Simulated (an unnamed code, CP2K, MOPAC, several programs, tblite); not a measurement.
Energy against volume for CaTiN₂, ordered on the rocksalt lattice (I4_1/amd) with 8 atoms a cell, at fixed shape and fractional coordinates, computed by several methods (PBE and r2SCAN, where shown, with plane waves in the unnamed code); the cell shown is that of r2SCAN. With free coordinates or axes held, a curve is too stiff, and on another method's shape its minimum isn't the method's own volume. It is tetragonal, I4_1/amd (No. 141); conventional cell a = 4.557 Å, c = 9.001 Å, 11.68 Å³ an atom. Around Ca lie 6 N at 2.29–2.48 Å; around N lie 3 Ti at 2.02–2.29 Å and 3 Ca at 2.29–2.48 Å; around Ti lie 6 N at 2.02–2.29 Å. The cell comes from a prototype generator: it can be a known phase or a hypothetical one. Spin polarisation is off. Energies count from each curve's lowest point; fits are third-order Birch-Murnaghan.

```
Ca N Ti
1.0
    -2.27848    2.27848    4.50052
     2.27848   -2.27848    4.50052
     2.27848    2.27848   -4.50052
Ca N Ti
2 4 2
Direct
  0.75000 0.25000 0.50000
  0.00000 0.00000 0.00000
  0.47433 0.97433 0.50000
  0.72433 0.72433 0.00000
  0.02567 0.52567 0.50000
  0.27567 0.27567 0.00000
  0.25000 0.75000 0.50000
  0.50000 0.50000 0.00000
```

PM7 (MOPAC), on the shape of the cell shown, as a cluster of 64 atoms at the zone centre:
```csv
V (Å³/atom),E (meV/atom)
10.280,546.30
10.981,240.84
11.682,71.14
12.383,0.00
13.084,7.18
```

GFN1-xTB (tblite), on the shape of the cell shown, as a cluster of 64 atoms at the zone centre:

| V (Å³/atom) | E (meV/atom) |
| --- | --- |
| 10.280 | 0.00 |
| 10.981 | 137.33 |
| 11.682 | 284.58 |
| 12.383 | 438.35 |
| 13.084 | 595.49 |

The lowest point is an end point, so the minimum isn't bracketed.

Question: PBE, on the shape of its own relaxed cell, gives
```csv
V (Å³/atom),E (meV/atom)
11.114,25.81
11.469,6.09
11.823,0.00
12.178,5.52
12.533,20.99
```
What equilibrium volume and bulk modulus follow?

Answer: V₀ = 11.82 Å³ an atom and B₀ = 175 GPa.

PBE/DZVP (CP2K), on the shape of the cell shown:
```csv
V (Å³/atom),E (meV/atom)
10.280,148.06
10.981,40.37
11.682,0.00
12.383,8.92
13.084,53.95
```
V₀ = 11.88 Å³ an atom and B₀ = 173 GPa.

Question: r2SCAN, on the shape of its own relaxed cell, gives

| V (Å³/atom) | E (meV/atom) |
| --- | --- |
| 10.981 | 27.59 |
| 11.332 | 6.54 |
| 11.682 | 0.00 |
| 12.033 | 5.90 |
| 12.383 | 22.45 |

What equilibrium volume and bulk modulus follow?

Answer: V₀ = 11.68 Å³ an atom and B₀ = 189 GPa.

Wall time of the runs, where recorded: PBE single point in the unnamed code (5 runs, 8 atoms), 3.2 to 3.5 s each on 2 threads; r2SCAN single point in the unnamed code (5 runs, 8 atoms), 8.4 to 9 s each on 2 threads. They ran on Arm Neoverse V2. The times give a sense of scale, and aren't a controlled comparison. The hosts were shared with other jobs. The unnamed code was a development build.
